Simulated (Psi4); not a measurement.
**CH5FOSn (SMILES [CH3][SnH]([OH])[F]) at MP2/def2-QZVP (density fitting, core potential, density fitting for correlation, sweep point 5)**

What is the energy change on altering one bond length of CH5FOSn at MP2/def2-QZVP (density fitting, core potential, density fitting for correlation, sweep point 5)? 

The calculation is run with Psi4 1.11.

## (1) The molecule

CH5FOSn has 9 atoms, charge 0, and is taken as a singlet. As SMILES, `[CH3][SnH]([OH])[F]`. Geometry: relaxed at PBE0-D4/def2-TZVP. This is one conformer, not always the lowest.

Bond lengths: C1–Sn2 2.120 Å, Sn2–O3 1.954 Å, Sn2–F4 1.928 Å, C1–H5 1.090 Å, C1–H6 1.090 Å, C1–H7 1.090 Å, Sn2–H8 1.697 Å, O3–H9 0.960 Å. Some angles: C1–Sn2–O3 112.2°, C1–Sn2–F4 104.4°, O3–Sn2–F4 104.6°, C1–Sn2–H8 121.5°, O3–Sn2–H8 105.6°, F4–Sn2–H8 107.3°, Sn2–C1–H5 109.8°, Sn2–C1–H6 110.0°, Sn2–C1–H7 108.7°, Sn2–O3–H9 113.8°.

## (2) A single-point energy at MP2/def2-QZVP (density fitting, core potential, density fitting for correlation, sweep point 5)

Input file calc.in:

```
memory 1.6 GB

molecule {
  C     -0.348000     1.320900    -0.172600
  Sn    -0.271200    -0.757400     0.237600
  O      1.527400    -1.346400     0.725000
  F     -0.613200    -1.596000    -1.464600
  H     -1.361700     1.603400    -0.455800
  H     -0.043600     1.885400     0.708500
  H      0.329800     1.539100    -0.997600
  H     -1.308700    -1.477000     1.371800
  H      2.177700    -1.218400     0.030600
  units angstrom
  symmetry c1
}

set basis def2-QZVP
set puream true
set scf_type df
set num_frozen_docc 7

energy_value = energy("mp2")
```

On the command line:

```bash
psi4 -n 1 calc.in calc.out
```

calc.out:

```text
Psi4 1.11 release

   => Loading Basis Set <=

    Name: DEF2-QZVP
    Role: ORBITAL
    Keyword: BASIS

    !!!  WARNING: ECP capability is in beta. Please check occupations closely.  !!!

         ---------------------------------------------------------
                                   SCF
                              RHF Reference
                        1 Threads,   1525 MiB Core
         ---------------------------------------------------------

  ==> Geometry <==

    Molecular point group: c1
    Full point group: C1

    Geometry (in Angstrom), charge = 0, multiplicity = 1:

       Center              X                  Y                   Z               Mass
    ------------   -----------------  -----------------  -----------------  -----------------
         C           -0.207709593488     2.044834262505    -0.235713864689    12.000000000000
         SN          -0.130909593488    -0.033465737495     0.174486135311   119.902201630000
         O            1.667690406512    -0.622465737495     0.661886135311    15.994914619570
         F           -0.472909593488    -0.872065737495    -1.527713864689    18.998403162730
         H           -1.221409593488     2.327334262505    -0.518913864689     1.007825032230
         H            0.096690406512     2.609334262505     0.645386135311     1.007825032230
         H            0.470090406512     2.263034262505    -1.060713864689     1.007825032230
         H           -1.168409593488    -0.753065737495     1.308686135311     1.007825032230
         H            2.317990406512    -0.494465737495    -0.032513864689     1.007825032230

  Running in c1 symmetry.

  Rotational constants: A =      0.15005  B =      0.13721  C =      0.09293 [cm^-1]
  Rotational constants: A =   4498.53003  B =   4113.31676  C =   2785.90529 [MHz]
  Nuclear repulsion =  217.047786034856898

  Charge       = 0
  Multiplicity = 1
  Electrons    = 50
  Nalpha       = 25
  Nbeta        = 25

  ==> Algorithm <==

  SCF Algorithm Type is DF.
  DIIS enabled.
  MOM disabled.
  Fractional occupation disabled.
  Guess Type is SAD.
  Energy threshold   = 1.00e-08
  Density threshold  = 1.00e-08
  Integral threshold = 1.00e-12

  ==> Primary Basis <==

  Basis Set: DEF2-QZVP
    Blend: DEF2-QZVP
    Number of shells: 123
    Number of basis functions: 403
    Number of Cartesian functions: 495
    Spherical Harmonics?: true
    Max angular momentum: 4

  Core potential: DEF2-QZVP
    Number of shells: 4
    Number of ECP primitives: 18
    Number of ECP core electrons: 28
    Max angular momentum: 3

   => Loading Basis Set <=

    Name: (DEF2-QZVP AUX)
    Role: JKFIT
    Keyword: DF_BASIS_SCF

  ==> Integral Setup <==

  DFHelper Memory: AOs need 0.621 GiB; user supplied 1.118 GiB.
  SCF_SUBTYPE=INCORE selected. In-core MEM_DF algorithm will be used.
  Using in-core AOs.

  ==> MemDFJK: Density-Fitted J/K Matrices <==

    J tasked:                   Yes
    K tasked:                   Yes
    wK tasked:                   No
    Memory [MiB]:              1144
    Algorithm:                 Core
    Schwarz Cutoff:           1E-12
    Mask sparsity (%):      11.1164
    Fitting Condition:        1E-10

   => Auxiliary Basis Set <=

  Basis Set: (DEF2-QZVP AUX)
    Blend: DEF2-UNIVERSAL-JKFIT
    Number of shells: 151
    Number of basis functions: 537
    Number of Cartesian functions: 684
    Spherical Harmonics?: true
    Max angular momentum: 5

  Minimum eigenvalue in the overlap matrix is 1.1289372611E-04.
  Reciprocal condition number of the overlap matrix is 1.2408315353E-05.
    Using symmetric orthogonalization.

  ==> Pre-Iterations <==

  SCF Guess: Superposition of Atomic Densities via on-the-fly atomic UHF (no occupation information).

   -------------------------
    Irrep   Nso     Nmo
   -------------------------
     A        403     403
   -------------------------
    Total     403     403
   -------------------------

  ==> Iterations <==

                           Total Energy        Delta E     RMS |[F,P]|

   @DF-RHF iter SAD:  -425.94678528042186   -4.25947e+02   0.00000e+00
   @DF-RHF iter   1:  -428.29627126835567   -2.34949e+00   2.11619e-03 DIIS/ADIIS
   @DF-RHF iter   2:  -428.49276563314459   -1.96494e-01   1.36807e-03 DIIS/ADIIS
   @DF-RHF iter   3:  -428.58720907513043   -9.44434e-02   1.56823e-04 DIIS/ADIIS
   @DF-RHF iter   4:  -428.58915742568973   -1.94835e-03   5.76593e-05 DIIS
   @DF-RHF iter   5:  -428.58956029728972   -4.02872e-04   1.25527e-05 DIIS
   @DF-RHF iter   6:  -428.58958555956519   -2.52623e-05   5.05338e-06 DIIS
   @DF-RHF iter   7:  -428.58958838430931   -2.82474e-06   1.41095e-06 DIIS
   @DF-RHF iter   8:  -428.58958867963361   -2.95324e-07   4.73974e-07 DIIS
   @DF-RHF iter   9:  -428.58958871654352   -3.69099e-08   1.71376e-07 DIIS
   @DF-RHF iter  10:  -428.58958872090506   -4.36154e-09   4.34649e-08 DIIS
   @DF-RHF iter  11:  -428.58958872130222   -3.97165e-10   9.41006e-09 DIIS
  Energy and wave function converged.

  ==> Post-Iterations <==

    Orbital Energies [Eh]
    ---------------------

    Doubly Occupied:

       1A    -26.226198     2A    -20.544017     3A    -11.244199
       4A     -5.885784     5A     -4.077996     6A     -4.076584
       7A     -4.074798     8A     -1.516937     9A     -1.375822
      10A     -1.346662    11A     -1.343606    12A     -1.341330
      13A     -1.337038    14A     -1.270534    15A     -0.958412
      16A     -0.701630    17A     -0.636068    18A     -0.601283
      19A     -0.596325    20A     -0.583069    21A     -0.582302
      22A     -0.544440    23A     -0.499868    24A     -0.495191
      25A     -0.434549

    Virtual:

      26A      0.072183    27A      0.075038    28A      0.079087
      29A      0.102419    30A      0.143779    31A      0.153888
      32A      0.164349    33A      0.168272    34A      0.190068
      35A      0.201770    36A      0.210424    37A      0.218371
      38A      0.229690    39A      0.240421    40A      0.271436
      41A      0.291342    42A      0.313806    43A      0.334054
      44A      0.347855    45A      0.374356    46A      0.398823
      47A      0.427178    48A      0.437734    49A      0.446313
      50A      0.476897    51A      0.479531    52A      0.507757
      53A      0.528985    54A      0.546712    55A      0.552265
      56A      0.553804    57A      0.565540    58A      0.586729
      59A      0.595543    60A      0.609105    61A      0.629246
      62A      0.651159    63A      0.690612    64A      0.699736
      65A      0.701583    66A      0.720128    67A      0.727714
      68A      0.740686    69A      0.755793    70A      0.785751
      71A      0.793003    72A      0.811690    73A      0.834410
      74A      0.836898    75A      0.864242    76A      0.890041
      77A      0.925331    78A      0.947369    79A      0.963255
      80A      0.965381    81A      0.983421    82A      0.994157
      83A      1.010680    84A      1.054829    85A      1.070320
      86A      1.101418    87A      1.136739    88A      1.144976
      89A      1.160633    90A      1.169506    91A      1.200614
      92A      1.230885    93A      1.245650    94A      1.265828
      95A      1.293068    96A      1.308637    97A      1.338911
      98A      1.365187    99A      1.380970   100A      1.404728
     101A      1.433488   102A      1.463653   103A      1.474733
     104A      1.493504   105A      1.503926   106A      1.527972
     107A      1.538867   108A      1.548006   109A      1.570779
     110A      1.610111   111A      1.622982   112A      1.641932
     113A      1.656043   114A      1.684964   115A      1.737680
     116A      1.747534   117A      1.769400   118A      1.779141
     119A      1.794590   120A      1.827092   121A      1.846949
     122A      1.905365   123A      1.942600   124A      1.961755
     125A      1.986045   126A      1.992909   127A      2.002799
     128A      2.025109   129A      2.040388   130A      2.063611
     131A      2.069087   132A      2.109567   133A      2.124886
     134A      2.133606   135A      2.142390   136A      2.181920
     137A      2.196257   138A      2.210769   139A      2.215735
     140A      2.240518   141A      2.262737   142A      2.277074
     143A      2.306443   144A      2.325067   145A      2.339042
     146A      2.361922   147A      2.395829   148A      2.410290
     149A      2.423635   150A      2.428839   151A      2.452575
     152A      2.465321   153A      2.489061   154A      2.505955
     155A      2.509168   156A      2.551919   157A      2.566869
     158A      2.598860   159A      2.639846   160A      2.663707
     161A      2.689043   162A      2.718383   163A      2.741606
     164A      2.760517   165A      2.773878   166A      2.813126
     167A      2.839611   168A      2.871324   169A      2.897677
     170A      2.907196   171A      2.927570   172A      2.951440
     173A      2.963961   174A      2.980679   175A      3.011699
     176A      3.046061   177A      3.079290   178A      3.101013
     179A      3.115881   180A      3.131042   181A      3.143038
     182A      3.158730   183A      3.179475   184A      3.227399
     185A      3.274533   186A      3.313186   187A      3.425850
     188A      3.458896   189A      3.478098   190A      3.496131
     191A      3.515806   192A      3.545229   193A      3.580396
     194A      3.589140   195A      3.648496   196A      3.674417
     197A      3.726749   198A      3.765486   199A      3.794254
     200A      3.819716   201A      3.858926   202A      3.875088
     203A      3.942748   204A      4.045803   205A      4.094652
     206A      4.125334   207A      4.146570   208A      4.150446
     209A      4.258495   210A      4.302283   211A      4.379688
     212A      4.448957   213A      4.476471   214A      4.509410
     215A      4.580117   216A      4.609061   217A      4.631405
     218A      4.673037   219A      4.707906   220A      4.719251
     221A      4.745766   222A      4.791725   223A      4.820863
     224A      4.959590   225A      4.964968   226A      4.991259
     227A      5.101877   228A      5.262972   229A      5.537357
     230A      5.553965   231A      5.590698   232A      5.618004
     233A      5.723304   234A      5.765879   235A      5.792834
     236A      5.832254   237A      5.888819   238A      5.929095
     239A      5.965291   240A      6.016114   241A      6.061907
     242A      6.073539   243A      6.091980   244A      6.111881
     245A      6.121038   246A      6.139947   247A      6.155700
     248A      6.166405   249A      6.173973   250A      6.187169
     251A      6.236194   252A      6.264754   253A      6.289377
     254A      6.331943   255A      6.345343   256A      6.372692
     257A      6.404555   258A      6.440586   259A      6.499754
     260A      6.523695   261A      6.550974   262A      6.570898
     263A      6.602336   264A      6.645444   265A      6.690331
     266A      6.704689   267A      6.773503   268A      6.872350
     269A      6.890306   270A      6.894892   271A      6.941232
     272A      6.977042   273A      7.007096   274A      7.029603
     275A      7.113733   276A      7.114670   277A      7.126085
     278A      7.385801   279A      7.449795   280A      7.585055
     281A      7.631426   282A      7.675773   283A      7.680812
     284A      7.700517   285A      7.720903   286A      7.752737
     287A      7.763164   288A      7.828565   289A      7.857789
     290A      7.966060   291A      7.972350   292A      7.984414
     293A      8.004695   294A      8.040847   295A      8.058596
     296A      8.065618   297A      8.070484   298A      8.108609
     299A      8.119547   300A      8.155616   301A      8.240360
     302A      8.285442   303A      8.327343   304A      8.348968
     305A      8.383993   306A      8.461323   307A      8.593183
     308A      8.647265   309A      8.649207   310A      8.669196
     311A      8.671469   312A      8.678144   313A      8.693375
     314A      8.747831   315A      8.751876   316A      8.804768
     317A      8.814045   318A      8.851970   319A      8.923297
     320A      8.980639   321A      9.079260   322A      9.146325
     323A      9.153833   324A      9.172938   325A      9.216844
     326A      9.284606   327A      9.297614   328A      9.311329
     329A      9.432159   330A      9.444808   331A      9.592098
     332A      9.624280   333A     10.048599   334A     10.083908
     335A     10.120895   336A     10.141643   337A     10.153423
     338A     10.163305   339A     10.184068   340A     10.186515
     341A     10.209598   342A     10.253394   343A     10.301499
     344A     10.461017   345A     10.584196   346A     10.650625
     347A     10.658382   348A     10.699165   349A     10.712923
     350A     10.914944   351A     10.972781   352A     11.363184
     353A     11.467462   354A     11.739760   355A     11.743844
     356A     11.779798   357A     11.934464   358A     12.049195
     359A     12.056321   360A     12.060379   361A     12.063550
     362A     12.067907   363A     12.068197   364A     12.073370
     365A     12.094217   366A     12.102497   367A     12.170111
     368A     12.189876   369A     12.210197   370A     12.374681
     371A     12.535364   372A     12.833072   373A     12.979142
     374A     13.083107   375A     13.283456   376A     13.622114
     377A     14.473321   378A     14.541700   379A     14.548720
     380A     15.352321   381A     15.360653   382A     15.399606
     383A     15.404021   384A     15.538526   385A     15.548280
     386A     15.601555   387A     16.024621   388A     16.674475
     389A     16.690663   390A     16.923217   391A     16.942597
     392A     17.213955   393A     17.261819   394A     29.760428
     395A     35.340989   396A     35.401220   397A     35.501556
     398A     49.263737   399A     55.540793   400A     73.632519
     401A    150.336606   402A    256.356660   403A    288.744807

    Final Occupation by Irrep:
              A
    DOCC [    25 ]
    NA   [    25 ]
    NB   [    25 ]

  @DF-RHF Final Energy:  -428.58958872130222

   => Energetics <=

    Nuclear Repulsion Energy =            217.0477860348568981
    One-Electron Energy =               -1106.6854608741753054
    Two-Electron Energy =                 461.0480861180161583
    Total Energy =                       -428.5895887213022206

Computation Completed

Properties will be evaluated at   0.000000,   0.000000,   0.000000 [a0]

Properties computed using the SCF density matrix

 Multipole Moments:

 ------------------------------------------------------------------------------------
     Multipole            Electronic (a.u.)      Nuclear  (a.u.)        Total (a.u.)
 ------------------------------------------------------------------------------------

 L = 1.  Multiply by 2.5417464519 to convert [e a0] to [Debye]
 Dipole X            :        -10.4620685           10.3066047           -0.1554638
 Dipole Y            :         -7.6230622            8.7997235            1.1766613
 Dipole Z            :         11.1225436          -10.7487494            0.3737941
 Magnitude           :                                                    1.2443564

 ------------------------------------------------------------------------------------

	total time  =         25 seconds =       0.42 minutes

  //>>>>>>>>>>>>>>>>>>>>>>>>>>>>>>>>>>>//
  //               DFMP2               //
  //<<<<<<<<<<<<<<<<<<<<<<<<<<<<<<<<<<<//

   => Loading Basis Set <=

    Name: (DEF2-QZVP AUX)
    Role: RIFIT
    Keyword: DF_BASIS_MP2

	 --------------------------------------------------------
	                          DF-MP2
	      2nd-Order Density-Fitted Moller-Plesset Theory
	              RMP2 Wavefunction,   1 Threads

	 --------------------------------------------------------

   => Auxiliary Basis Set <=

  Basis Set: (DEF2-QZVP AUX)
    Blend: DEF2-QZVP-RI + DEF2-QZVPP-RI
    Number of shells: 229
    Number of basis functions: 979
    Number of Cartesian functions: 1353
    Spherical Harmonics?: true
    Max angular momentum: 6

	 --------------------------------------------------------
	                 NBF =   403, NAUX =   979
	 --------------------------------------------------------
	   CLASS    FOCC     OCC    AOCC    AVIR     VIR    FVIR
	   PAIRS       7      25      18     378     378       0
	 --------------------------------------------------------

	-----------------------------------------------------------
	 ==================> DF-MP2 Energies <====================
	-----------------------------------------------------------
	 Reference Energy          =    -428.5895887213022206 [Eh]
	 Singles Energy            =      -0.0000000000000000 [Eh]
	 Same-Spin Energy          =      -0.3661310948690020 [Eh]
	 Opposite-Spin Energy      =      -0.9077531325163466 [Eh]
	 Correlation Energy        =      -1.2738842273853486 [Eh]
	 Total Energy              =    -429.8634729486875585 [Eh]
	-----------------------------------------------------------
	 ================> DF-SCS-MP2 Energies <==================
	-----------------------------------------------------------
	 SCS Same-Spin Scale       =       0.3333333333333333 [-]
	 SCS Opposite-Spin Scale   =       1.2000000000000000 [-]
	 SCS Same-Spin Energy      =      -0.1220436982896673 [Eh]
	 SCS Opposite-Spin Energy  =      -1.0893037590196160 [Eh]
	 SCS Correlation Energy    =      -1.2113474573092833 [Eh]
	 SCS Total Energy          =    -429.8009361786114937 [Eh]
	-----------------------------------------------------------

	total time  =         12 seconds =       0.20 minutes

    Psi4 run time: 0:00:37.11
```

Run time: 40 s. Hardware: 1 thread of Intel Xeon at 2.50GHz (Skylake/Cascade Lake), shared host; peak memory 1.5 GiB.

[end of part 1 of 2]
